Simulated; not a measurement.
# BeH2: from a guess to a relaxed structure

Where does this trial cell of BeH2 go when cell and atoms are let free?

Program: an electronic-structure code. Level of theory: DFT PBE, scalar-relativistic, plane waves, PAW. These are calculated values, not measurements.

1 further run of the same task is left out (it didn't finish).

### Step 1. Starting point

It takes space group P4/mmm (No. 123, tetragonal). Conventional cell: a = 2.236 Å, b = 2.236 Å, c = 2.968 Å, α = 90.00°, β = 90.00°, γ = 90.00°. Be (site symmetry 4/mmm) is surrounded by 4 H at 1.12 Å. Around H (site symmetry mmm) lie 2 Be at 1.12 Å.

Structure file:

```xyz
3
Lattice="2.2358 0.0000 0.0000 0.0000 2.2358 0.0000 0.0000 0.0000 2.9677" Properties=species:S:1:pos:R:3 pbc="T T T"
Be    0.0000    0.0000    1.4838
H     0.0000    1.1179    1.4838
H     1.1179    0.0000    1.4838
```

The cell is invented: random cell by space group and Wyckoff sites (P4/mmm, No. 123). The dimensions are guesses.

### Step 2. A first look at the guess

Contents of input.yaml:

```yaml
crystal:
  lattice:
    - [2.2357716, 0.0, 0.0]
    - [0.0, 2.2357716, 0.0]
    - [0.0, 0.0, 2.96767426]
  atoms:
    - { symbol: Be, position: [0.0, 0.0, 0.5] }
    - { symbol: H, position: [0.0, 0.5, 0.5] }
    - { symbol: H, position: [0.5, 0.0, 0.5] }
basis:
  ecutwfc: 420
kpoints:
  mp_grid: { grid: [8, 8, 6] }
hamiltonian:
  xc: pbe
scf:
  occupations: { method: gaussian, width: 0.1 }
  lower_state_search: "off"
output:
  forces: true
  stress: true
  eigenvalues: true
```

Started as:

```
$ dft run input.yaml --threads 1 --pin off --max-ram 2048MiB --backend cpu --events-out ev --progress --plain --runs-dir out
```

What it wrote, cut to the lines that bear on the results:

```text
Warning: RAYON_NUM_THREADS=1 ignored (pool sized by the plan → 1); use --threads N
[...]
Pseudopotentials: kind: paw
Pseudopotential: Be, paw, valence charge 2, recommended cutoff 420 eV (normal), Be.paw
Pseudopotential: H, paw, valence charge 1, recommended cutoff 420 eV (normal), H.paw
Functional definition: PBE
[...]
Crystal: 3 atoms, lattice volume = 14.834 Å³
Basis set: ecut = 420 eV, 285 PW (Γ), exchange–correlation on 30×30×40 points (8 copies of the dense FFT grid, shifted against one another)
Bands: 6, of which v1, the nominal top of the filled ones, is band 2 counted from 1 (1 counted from 0)
Symmetry: 16 space group operations
Space group: P4/mmm (ITA 123), of the structure as read, at distance tolerance 2.5e-5 Å
k-points: 60 of 384
[...]
SCF iter   1: F=—  HF=-119.971625 eV  |F-HF|=—  |Δ(HF+E_count)|=         —  Δρ=1.12e-2  dr2=1.75e-2  ethr=1.77e-3  ⟨swp⟩=5.2  Hψ=3557  notcnv=0
[...]
SCF iter   6: F=-119.970433 eV  HF=-119.970433 eV  |F-HF|=3.21e-12  |Δ(HF+E_count)|=   3.12e-9  Δρ=3.59e-7  dr2=1.34e-11  ethr=4.44e-11  ⟨swp⟩=1.6  Hψ=1115  notcnv=0
[...]
SCF converged after 6 iterations
Free energy (F): -119.970433 eV
[...]
E sigma→0 (E₀):  -119.969927 eV
Entropy (-TS):   -0.001013 eV (-0.338 meV/atom)
Fermi energy:    3.902745 eV
[...]
--- Forces (eV/Å), atoms counted from 1 ---
  atom   1  Be     0.00000000     0.00000000     0.00000000
  atom   2  H      0.00000000     0.00000000     0.00000000
  atom   3  H     -0.00000000     0.00000000     0.00000000
[...]
--- Stress (GPa, compression-positive) ---
      151.900505       0.000000       0.000000
        0.000000     151.900505       0.000000
        0.000000       0.000000      -4.027574
  P = ⅓ Tr σ = 99.9245 GPa (999.245 kbar)
--- Band table (eV; the first three rows and the last of 60) ---
  k-point 0: bands = ["-8.6569", "7.7358", "9.9713", "10.3063", "15.5665", "15.5665"]
[...]
```

Wall time 0.93 s (1 thread of Arm Neoverse N1, shared host); peak memory 0.24 GiB.

The probe gives pressure 99.9 GPa, largest force 0.00 eV/Å, gap on this mesh none (metal). A cheap, loose relaxation comes first.

### Step 3. Rough relaxation on the coarse mesh

input.yaml, as its differences from that of step 2:

```diff
@@ -22 +22,6 @@
   eigenvalues: true
+relax:
+  adjacent_minimum: "off"
+  f_tol: 0.04
+  max_steps: 70
+  cell: { stress_tol: 0.4 }
```

Started as:

```
$ dft run input.yaml --threads 1 --pin off --max-ram 2048MiB --backend cpu --events-out ev --progress --plain --runs-dir out
```

What it wrote:

```text
Warning: RAYON_NUM_THREADS=1 ignored (pool sized by the plan → 1); use --threads N
Engine: dft, aarch64-unknown-linux-gnu
[... 4 set-up lines as earlier in the session ...]
  parameter kappa = 0.804
  parameter beta = 0.06672455060314922
  exchange = pbe_x(kappa = kappa, mu = beta*pi^2/3)
  correlation = pbe_c(beta = beta)
Crystal: 3 atoms, lattice volume = 14.834 Å³
Basis set: ecut = 420 eV, 285 PW (Γ), exchange–correlation on 30×30×40 points (8 copies of the dense FFT grid, shifted against one another)
Bands: 6, of which v1, the nominal top of the filled ones, is band 2 counted from 1 (1 counted from 0)
[... 2 set-up lines as earlier in the session ...]
k-points: 60 of 384
Non-local potential: Be, projectors of the file, l = 0: 2, l = 1: 2, l = 2: 1
Non-local potential: H, projectors of the file, l = 0: 2, l = 1: 1
PAW form: soft (Blöchl's): semilocal exchange-correlation on the pseudo side does not see the compensation charge
PAW one-centre angular grid: Be, 110 points (default); XC on 64 Gauss nodes
PAW one-centre angular grid: H, 110 points (default); XC on 64 Gauss nodes
Initial density: superposition of atomic densities (neutral atoms: chi_scale 0, normalization atom), corrected by the library's trained network
Initial wavefunctions: pseudopotential atomic-orbital guess
Functional: x = pbe(κ = 0.804, μ = 0.2195149727645171), c = pbe(β = 0.06672455060314922)
SCF iter   1: F=—  HF=-119.971625 eV  |F-HF|=—  |Δ(HF+E_count)|=         —  Δρ=1.12e-2  dr2=1.75e-2  ethr=1.77e-3  ⟨swp⟩=5.2  Hψ=3557  notcnv=0
preconditioner: auto → none  [metal: Δε(μ)=0.084 eV  Ē_g=17.248 eV  σ=0.100 eV  W_gap=0.43  n_scr=2 (ndim 8)  ℏωp=19.3 eV  f_vac=0.000  D(μ)=0.46/eV (n_scr^D=2)  sad-step TF]
SCF iter   2: F=—  HF=-119.970949 eV  |F-HF|=—  |Δ(HF+E_count)|=   6.76e-4  Δρ=6.08e-3  dr2=6.20e-3  ethr=4.38e-4  ⟨swp⟩=1.1  Hψ=850  notcnv=0
SCF iter   3: F=—  HF=-119.970534 eV  |F-HF|=—  |Δ(HF+E_count)|=   4.15e-4  Δρ=6.81e-4  dr2=4.50e-5  ethr=1.55e-4  ⟨swp⟩=3.0  Hψ=636  notcnv=0
SCF iter   4: F=—  HF=-119.970434 eV  |F-HF|=—  |Δ(HF+E_count)|=   1.01e-4  Δρ=6.43e-5  dr2=5.66e-7  ethr=1.12e-6  ⟨swp⟩=2.1  Hψ=472  notcnv=0
iter 5 did not close the SCF: its close was put off for the readings that it lacked (scf_convergence_deferred on its scf_iter line)
SCF iter   5: F=-119.970433 eV  HF=-119.970433 eV  |F-HF|=2.64e-9  |Δ(HF+E_count)|=   1.62e-7  Δρ=5.12e-6  dr2=1.78e-9  ethr=1.41e-8  ⟨swp⟩=1.7  Hψ=425  notcnv=0
SCF iter   6: F=-119.970433 eV  HF=-119.970433 eV  |F-HF|=3.21e-12  |Δ(HF+E_count)|=   3.12e-9  Δρ=3.59e-7  dr2=1.34e-11  ethr=4.44e-11  ⟨swp⟩=1.6  Hψ=1115  notcnv=0
SCF 1 converged in 6 iterations: F = -119.970433 eV  dr2 = 1.34e-11
relax step   1: F+E_penalty+E_count = -119.97043345 eV  Δ(F+E_penalty+E_count) = +0.000e0 eV  max|allowed force component| = 5.423e-31 eV/Å  Δτ_max = 0.0000 Å  P = +99.924 GPa  Ω = 14.834 Å³  (6 SCF iters, dr2 threshold 1.00e-7 eV, accepted)
Crystal: 3 atoms, lattice volume = 16.279 Å³
Basis set: ecut = 420 eV, 309 PW (Γ), exchange–correlation on 30×30×40 points (8 copies of the dense FFT grid, shifted against one another)
Initial density: handed on by an earlier stage of this run
Initial wavefunctions: those handed on with the density
iter 1 solved again at ethr=1.95e-3 eV; its pass at ethr=3.10e-3 eV (dr2=7.80e-2 eV) is discarded
SCF iter   1: F=—  HF=-121.168820 eV  |F-HF|=—  |Δ(HF+E_count)|=         —  Δρ=2.36e-2  dr2=7.73e-2  ethr=1.95e-3  ⟨swp⟩=1.0  Hψ=3956  notcnv=0
preconditioner: auto → none  [insulator: Δε(μ)=0.098 eV  Ē_g=16.029 eV  σ=0.100 eV  W_gap=0.51  n_scr=2 (ndim 8)  ℏωp=18.4 eV  f_vac=0.000  D(μ)=0.63/eV (n_scr^D=2)  ε∞_Penn≈2.3]
SCF iter   2: F=—  HF=-121.146400 eV  |F-HF|=—  |Δ(HF+E_count)|=   2.24e-2  Δρ=6.15e-3  dr2=4.29e-3  ethr=1.93e-3  ⟨swp⟩=1.7  Hψ=427  notcnv=0
SCF iter   3: F=—  HF=-121.145697 eV  |F-HF|=—  |Δ(HF+E_count)|=   7.03e-4  Δρ=1.09e-3  dr2=1.11e-4  ethr=1.07e-4  ⟨swp⟩=1.3  Hψ=397  notcnv=0
SCF iter   4: F=—  HF=-121.145570 eV  |F-HF|=—  |Δ(HF+E_count)|=   1.27e-4  Δρ=1.65e-4  dr2=3.79e-6  ethr=2.77e-6  ⟨swp⟩=2.1  Hψ=511  notcnv=0
SCF iter   5: F=-121.145569 eV  HF=-121.145569 eV  |F-HF|=3.18e-8  |Δ(HF+E_count)|=   8.31e-7  Δρ=3.26e-5  dr2=1.22e-7  ethr=7.50e-9  ⟨swp⟩=5.8  Hψ=2057  notcnv=0
SCF 2 converged in 5 iterations: F = -121.145569 eV  dr2 = 1.22e-7
relax step   2: F+E_penalty+E_count = -121.14556888 eV  Δ(F+E_penalty+E_count) = -1.175e0 eV  max|allowed force component| = 1.101e-30 eV/Å  Δτ_max = 0.0000 Å  P = +70.161 GPa  Ω = 16.279 Å³  energy of the carried Pulay correction = -4.013e-3 eV  (5 SCF iters, dr2 threshold 3.00e-7 eV, accepted)
Crystal: 3 atoms, lattice volume = 17.838 Å³
Basis set: ecut = 420 eV, 353 PW (Γ), exchange–correlation on 30×30×40 points (8 copies of the dense FFT grid, shifted against one another)
iter 1 solved again at ethr=1.75e-3 eV; its pass at ethr=3.10e-3 eV (dr2=6.98e-2 eV) is discarded
SCF iter   1: F=—  HF=-122.015486 eV  |F-HF|=—  |Δ(HF+E_count)|=         —  Δρ=2.09e-2  dr2=6.93e-2  ethr=1.75e-3  ⟨swp⟩=1.0  Hψ=3923  notcnv=0
preconditioner: auto → none  [insulator: Δε(μ)=0.106 eV  Ē_g=15.112 eV  σ=0.100 eV  W_gap=0.55  n_scr=2 (ndim 8)  ℏωp=17.6 eV  f_vac=0.000  D(μ)=0.61/eV (n_scr^D=2)  ε∞_Penn≈2.4]
SCF iter   2: F=—  HF=-121.994545 eV  |F-HF|=—  |Δ(HF+E_count)|=   2.09e-2  Δρ=7.25e-3  dr2=8.39e-3  ethr=1.73e-3  ⟨swp⟩=1.4  Hψ=393  notcnv=0
SCF iter   3: F=—  HF=-121.991956 eV  |F-HF|=—  |Δ(HF+E_count)|=   2.59e-3  Δρ=5.27e-4  dr2=3.26e-5  ethr=2.10e-4  ⟨swp⟩=1.8  Hψ=451  notcnv=0
SCF iter   4: F=—  HF=-121.991631 eV  |F-HF|=—  |Δ(HF+E_count)|=   3.25e-4  Δρ=1.00e-4  dr2=1.26e-6  ethr=8.14e-7  ⟨swp⟩=2.5  Hψ=510  notcnv=0
SCF iter   5: F=-121.991632 eV  HF=-121.991632 eV  |F-HF|=4.56e-10  |Δ(HF+E_count)|=   5.85e-7  Δρ=1.00e-5  dr2=1.24e-8  ethr=7.50e-9  ⟨swp⟩=5.7  Hψ=2074  notcnv=0
SCF 3 converged in 5 iterations: F = -121.991632 eV  dr2 = 1.24e-8
relax step   3: F+E_penalty+E_count = -121.99163199 eV  Δ(F+E_penalty+E_count) = -8.461e-1 eV  max|allowed force component| = 6.368e-32 eV/Å  Δτ_max = 0.0000 Å  P = +46.663 GPa  Ω = 17.838 Å³  energy of the carried Pulay correction = -7.949e-3 eV  (5 SCF iters, dr2 threshold 3.00e-7 eV, accepted)
[... from here on, the SCF cycles and remarks between the steps are left out ...]
relax step   4: F+E_penalty+E_count = -122.55793155 eV  Δ(F+E_penalty+E_count) = -5.663e-1 eV  max|allowed force component| = 5.752e-32 eV/Å  Δτ_max = 0.0000 Å  P = +29.094 GPa  Ω = 19.465 Å³  energy of the carried Pulay correction = -1.169e-2 eV  (5 SCF iters, dr2 threshold 3.00e-7 eV, accepted)
relax step   5: F+E_penalty+E_count = -122.91154400 eV  Δ(F+E_penalty+E_count) = -3.536e-1 eV  max|allowed force component| = 4.684e-31 eV/Å  Δτ_max = 0.0000 Å  P = +16.805 GPa  Ω = 21.163 Å³  energy of the carried Pulay correction = -1.524e-2 eV  (5 SCF iters, dr2 threshold 3.00e-7 eV, accepted)
relax step   6: F+E_penalty+E_count = -123.11242115 eV  Δ(F+E_penalty+E_count) = -2.009e-1 eV  max|allowed force component| = 4.684e-31 eV/Å  Δτ_max = 0.0000 Å  P = +7.593 GPa  Ω = 22.821 Å³  energy of the carried Pulay correction = -1.844e-2 eV  (5 SCF iters, dr2 threshold 3.00e-7 eV, accepted)
relax step   7: F+E_penalty+E_count = -123.17206171 eV  Δ(F+E_penalty+E_count) = -5.964e-2 eV  max|allowed force component| = 2.424e-31 eV/Å  Δτ_max = 0.0000 Å  P = +0.337 GPa  Ω = 24.961 Å³  energy of the carried Pulay correction = -2.214e-2 eV  (5 SCF iters, dr2 threshold 3.00e-7 eV, accepted)
relax step   8: F+E_penalty+E_count = -123.17219898 eV  Δ(F+E_penalty+E_count) = -1.373e-4 eV  max|allowed force component| = 1.911e-31 eV/Å  Δτ_max = 0.0000 Å  P = +0.074 GPa  Ω = 25.352 Å³  energy of the carried Pulay correction = -2.275e-2 eV  (4 SCF iters, dr2 threshold 3.00e-7 eV, accepted)
relax step   9: F+E_penalty+E_count = -123.23821174 eV  Δ(F+E_penalty+E_count) = -6.601e-2 eV  max|allowed force component| = 6.779e-32 eV/Å  Δτ_max = 0.0000 Å  P = +1.266 GPa  Ω = 25.352 Å³  stress off target by 1.50e0 GPa  SCF on the basis re-selected at this cell (its energy is not comparable with the rows above)  (6 SCF iters)
relax step  10: F+E_penalty+E_count = -123.24096980 eV  Δ(F+E_penalty+E_count) = -2.758e-3 eV  max|allowed force component| = 5.259e-31 eV/Å  Δτ_max = 0.0000 Å  P = +0.144 GPa  Ω = 26.684 Å³  energy of the carried Pulay correction = -1.442e-3 eV  (5 SCF iters, dr2 threshold 3.00e-7 eV, accepted)
iter 1 solved again at ethr=8.16e-8 eV; its pass at ethr=3.10e-3 eV (dr2=3.26e-6 eV) is discarded
SCF iter   1: F=—  HF=-123.241835 eV  |F-HF|=—  |Δ(HF+E_count)|=         —  Δρ=3.41e-4  dr2=1.65e-6  ethr=8.16e-8  ⟨swp⟩=2.5  Hψ=4389  notcnv=0
preconditioner: auto → none  [insulator: Δε(μ)=0.158 eV  Ē_g=11.862 eV  σ=0.100 eV  W_gap=0.53  n_scr=0 (ndim 8)  ℏωp=14.4 eV  f_vac=0.000  D(μ)=0.40/eV (n_scr^D=0)  ε∞_Penn≈2.5]
SCF iter   2: F=—  HF=-123.242474 eV  |F-HF|=—  |Δ(HF+E_count)|=   6.39e-4  Δρ=1.69e-4  dr2=3.36e-7  ethr=4.13e-8  ⟨swp⟩=2.0  Hψ=479  notcnv=0
SCF iter   3: F=—  HF=-123.242635 eV  |F-HF|=—  |Δ(HF+E_count)|=   1.61e-4  Δρ=2.68e-5  dr2=1.00e-8  ethr=8.40e-9  ⟨swp⟩=2.0  Hψ=480  notcnv=0
SCF iter   4: F=-123.242639 eV  HF=-123.242639 eV  |F-HF|=4.02e-9  |Δ(HF+E_count)|=   3.78e-6  Δρ=1.13e-6  dr2=1.80e-10  ethr=4.80e-11  ⟨swp⟩=5.0  Hψ=1905  notcnv=0
SCF 11 converged in 4 iterations: F = -123.242639 eV  dr2 = 1.80e-10
relax step  11: F+E_penalty+E_count = -123.24263904 eV  Δ(F+E_penalty+E_count) = -1.669e-3 eV  max|allowed force component| = 5.834e-31 eV/Å  Δτ_max = 0.0000 Å  P = +0.172 GPa  Ω = 26.684 Å³  stress off target by 2.37e-1 GPa  SCF on the basis re-selected at this cell (its energy is not comparable with the rows above)  (4 SCF iters)
basis re-selected at this cell: Δ(F+E_penalty+E_count) = -1.669e-3 eV, ΔP = +0.028 GPa vs the last step (what re-selecting the basis moved, of the pressure what is left beyond the Pulay correction that the steps carried, after the strain that the cell walked since its last selection, with what the two solves' SCF thresholds leave and, on support functions, any second-order correction that the steps lacked; it is no measure of the basis error at this ecutwfc). This SCF's stress stands 2.37e-1 GPa from its target on what of the cell is left free (relax.cell.stress_tol is 4.00e-1 GPa) and its largest allowed force component is 5.83e-31 eV/Å (relax.f_tol is 4.00e-2 eV/Å): within both
SCF converged after 4 iterations
Free energy (F): -123.242639 eV
Harris-Foulkes:  -123.242639 eV  (|F-HF|=4.02e-9)
Internal energy: -123.240633 eV  (E = F + TS)
E sigma→0 (E₀):  -123.241636 eV
Entropy (-TS):   -0.002006 eV (-0.669 meV/atom)
Fermi energy:    1.020846 eV
--- Per-component energies (eV) ---
  E_band       = -15.279848
  E_kinetic    = 46.379226
  E_local      = -48.535632  (includes V_loc(G=0)·N_el)
  E_nonlocal   = 7.781744
  E_hartree    = 12.113318
  E_xc         = -36.535451
  E_vxc        = -42.378372  (∫ρ·V_xc dr)
  E_paw        = -60.601921  (= ΣΔE_a)
  E_vpaw       = -2.750757  (= ΣTr[D̂ρ^β])
  E_aug_tail   = -0.002626  (compensation charges beyond the density's cutoff)
  E_ewald      = -43.839290
  E_smearing   = -0.002006  (= −TS)
  E_closure    = 0.000000  (closes the sum)
  Σ components = -123.242639   (vs F -123.242639, Δ=0.00e0)
--- Forces (eV/Å), atoms counted from 1 ---
  atom   1  Be    -0.00000000    -0.00000000     0.00000000
  atom   2  H      0.00000000     0.00000000     0.00000000
  atom   3  H      0.00000000    -0.00000000     0.00000000
  max |Σ_I F_I| component: 6.16e-31 eV/Å
--- Stress (GPa, compression-positive) ---
        0.237377       0.000000       0.000000
        0.000000       0.237377       0.000000
        0.000000       0.000000       0.040938
  P = ⅓ Tr σ = 0.1719 GPa (1.719 kbar)
--- Band table (eV; the first three rows and the last of 60) ---
  k-point 0: bands = ["-8.1595", "2.5747", "6.2853", "6.9283", "6.9283", "8.1735"]
  k-point 1: bands = ["-7.9031", "2.6862", "3.2784", "7.1177", "7.1177", "11.8388"]
  k-point 2: bands = ["-7.2719", "0.4980", "2.9215", "7.5439", "7.5439", "15.1955"]
  k-point 59: bands = ["-3.1313", "-3.1313", "4.5813", "5.1544", "8.0994", "9.1696"]
--- Relaxed structure (9 steps of the walk, 9 accepted, 2 SCFs on fresh bases) ---
  F+E_penalty+E_count = -123.24263904 eV   max|allowed force component| = 5.834e-31 eV/Å   (the final SCF, on the basis selected at the relaxed cell)
  cell:  # Å, volume = 26.6844 Å³
    - [2.9203589737056843, 6.1335550157829065e-34, 0.0]
    - [5.257332870671063e-34, 2.9203589737056843, 0.0]
    - [0.0, 0.0, 3.1288535313634926]
  atoms:
    - { symbol: Be, position: [3.299754519844531e-35, -1.7944870747988038e-36, 0.5000000000000001] }
    - { symbol: H, position: [-5.4809813708171045e-37, 0.5000000000000001, 0.5000000000000001] }
    - { symbol: H, position: [0.5000000000000001, -1.878527602524986e-36, 0.5000000000000001] }
```

It took 13 s on 1 thread of Arm Neoverse N1, shared host; peak memory 0.27 GiB.

The steps of the relaxation:

| step | energy from step 1 (eV/cell) | largest force component (eV/Å) | pressure (GPa) | volume (Å³) |
| --- | --- | --- | --- | --- |
| 1 | 0.0000 | 0.0000 | 99.92 | 14.83 |
| 2 | -1.1751 | 0.0000 | 70.16 | 16.28 |
| 3 | -2.0212 | 0.0000 | 46.66 | 17.84 |
| 4 | -2.5875 | 0.0000 | 29.09 | 19.46 |
| 5 | -2.9411 | 0.0000 | 16.80 | 21.16 |
| 6 | -3.1420 | 0.0000 | 7.59 | 22.82 |
| 7 | -3.2016 | 0.0000 | 0.34 | 24.96 |
| 8 | -3.2018 | 0.0000 | 0.07 | 25.35 |
| 9 | -3.2678 | 0.0000 | 1.27 | 25.35 |
| 10 | -3.2705 | 0.0000 | 0.14 | 26.68 |
| 11 | -3.2722 | 0.0000 | 0.17 | 26.68 |

Step 1 is the start. Steps 9, 11 each repeat the geometry before them on a plane-wave basis chosen anew, so the energy can jump there without any move.

|  | before | after | change |
| --- | --- | --- | --- |
| a (Å) | 2.236 | 2.920 | +30.6 % |
| b (Å) | 2.236 | 2.920 | +30.6 % |
| c (Å) | 2.968 | 3.129 | +5.4 % |
| volume (Å³/atom) | 4.94 | 8.89 | +79.9 % |
| shortest distance (Å) | 1.118 | 1.460 | +30.6 % |
| space group (0.01 Å) | P4/mmm | P4/mmm | same |

The run keeps the 16 symmetry operations of the start, so it could not have lowered the symmetry.

### Step 4. Full relaxation

The end of the coarse run is made exact in the group found at a tolerance of 0.06 Å and reduced to its primitive cell.

Contents of input.yaml:

```yaml
crystal:
  lattice:
    - [2.9203589737, 0.0, 0.0]
    - [0.0, 2.9203589737, 0.0]
    - [0.0, 0.0, 3.1288535314]
  atoms:
    - { symbol: Be, position: [0.0, 0.0, 0.5] }
    - { symbol: H, position: [0.0, 0.5, 0.5] }
    - { symbol: H, position: [0.5, 0.0, 0.5] }
basis:
  ecutwfc: 420
kpoints:
  mp_grid: { grid: [16, 16, 14] }
hamiltonian:
  xc: pbe
scf:
  occupations: { method: gaussian, width: 0.1 }
output:
  forces: true
  stress: true
  eigenvalues: true
relax:
  adjacent_minimum: "off"
  f_tol: 0.01
  max_steps: 80
  cell: { stress_tol: 0.05 }
```

Started as:

```
$ dft run input.yaml --threads 1 --pin off --max-ram 2048MiB --backend cpu --events-out ev --progress --plain --runs-dir out
```

What it wrote, cut to the lines that bear on the results:

```text
Warning: RAYON_NUM_THREADS=1 ignored (pool sized by the plan → 1); use --threads N
[...]
[... 4 set-up lines as earlier in the session ...]
[...]
Crystal: 3 atoms, lattice volume = 26.684 Å³
Basis set: ecut = 420 eV, 511 PW (Γ), exchange–correlation on 40×40×48 points (8 copies of the dense FFT grid, shifted against one another)
Bands: 6, of which v1, the nominal top of the filled ones, is band 2 counted from 1 (1 counted from 0)
[... 1 set-up line as earlier in the session ...]
Space group: P4/mmm (ITA 123), of the structure as read, at distance tolerance 3.0e-5 Å
k-points: 360 of 3584
[...]
SCF iter   1: F=—  HF=-123.252441 eV  |F-HF|=—  |Δ(HF+E_count)|=         —  Δρ=6.25e-3  dr2=8.64e-3  ethr=1.77e-3  ⟨swp⟩=5.4  Hψ=20438  notcnv=0
[...]
  atom   2  H      0.00000000     0.00000000     0.00000000
  atom   3  H     -0.00000000    -0.00000000    -0.00000000
[...]
--- Stress (GPa, compression-positive) ---
       -0.002925       0.000000      -0.000000
        0.000000      -0.002925       0.000000
       -0.000000       0.000000      -0.040182
  P = ⅓ Tr σ = -0.0153 GPa (-0.153 kbar)
--- Band table (eV; the first three rows and the last of 360) ---
  k-point 0: bands = ["-8.1140", "2.5546", "6.4333", "6.8696", "6.8696", "8.3131"]
[...]
--- Relaxed structure (3 steps of the walk, 3 accepted, 1 SCFs on fresh bases) ---
  F+E_penalty+E_count = -123.25276372 eV   max|allowed force component| = 2.514e-30 eV/Å   (the final SCF, on the basis selected at the relaxed cell)
  cell:  # Å, volume = 26.7083 Å³
    - [2.9315950017563788, 0.0, 0.0]
    - [0.0, 2.9315950017563788, 0.0]
    - [0.0, 0.0, 3.1076955749685333]
  atoms:
    - { symbol: Be, position: [-3.0483959781657905e-36, -2.1467577311026698e-38, 0.5] }
    - { symbol: H, position: [2.0394198445475367e-36, 0.49999999999999994, 0.5] }
    - { symbol: H, position: [0.49999999999999994, 4.29351546220534e-38, 0.5] }
```

Wall time 28 s (1 thread of Arm Neoverse N1, shared host); peak memory 0.35 GiB.

The steps of the relaxation:

| step | E - E(step 1) (eV/cell) | largest force component (eV/Å) | pressure (GPa) | volume (Å³) |
| --- | --- | --- | --- | --- |
| 1 | 0.0000 | 0.0000 | 0.50 | 26.68 |
| 2 | -0.0005 | 0.0000 | 0.19 | 26.71 |
| 3 | -0.0006 | 0.0000 | -0.02 | 26.71 |
| 4 | -0.0007 | 0.0000 | -0.02 | 26.71 |

Step 1 is the start. Step 4 repeats the geometry before it on a plane-wave basis chosen anew for that cell, so its energy need not be comparable with the rows above.

|  | before | after | change |
| --- | --- | --- | --- |
| a (Å) | 2.920 | 2.932 | +0.4 % |
| b (Å) | 2.920 | 2.932 | +0.4 % |
| c (Å) | 3.129 | 3.108 | -0.7 % |
| volume (Å³/atom) | 8.89 | 8.90 | +0.1 % |
| shortest distance (Å) | 1.460 | 1.466 | +0.4 % |
| space group (0.01 Å) | P4/mmm | P4/mmm | same |

Forces and stress were held to the start's 16 operations: a distortion of lower symmetry was not tested.

### Step 5. Summary of results

| quantity | value |
| --- | --- |
| symmetry at the end (tolerance 0.05 Å) | space group P4/mmm (No. 123) |
| conventional cell | a = 2.932 Å, b = 2.932 Å, c = 3.108 Å, α = 90.00°, β = 90.00°, γ = 90.00° |
| volume | 8.90 Å³/atom |
| energy over the elements (uncorrected; H, N, O, F and Cl as molecules) | +0.42 eV/atom |
| gap on the mesh | none (metal) |

The space group P4/mmm (No. 123) is kept, and the volume per atom grows by 80.0 % from the first guess. With a positive formation energy it can't be a ground state. No finished test with a distortion of lower symmetry is shown, so the end may be a saddle point.
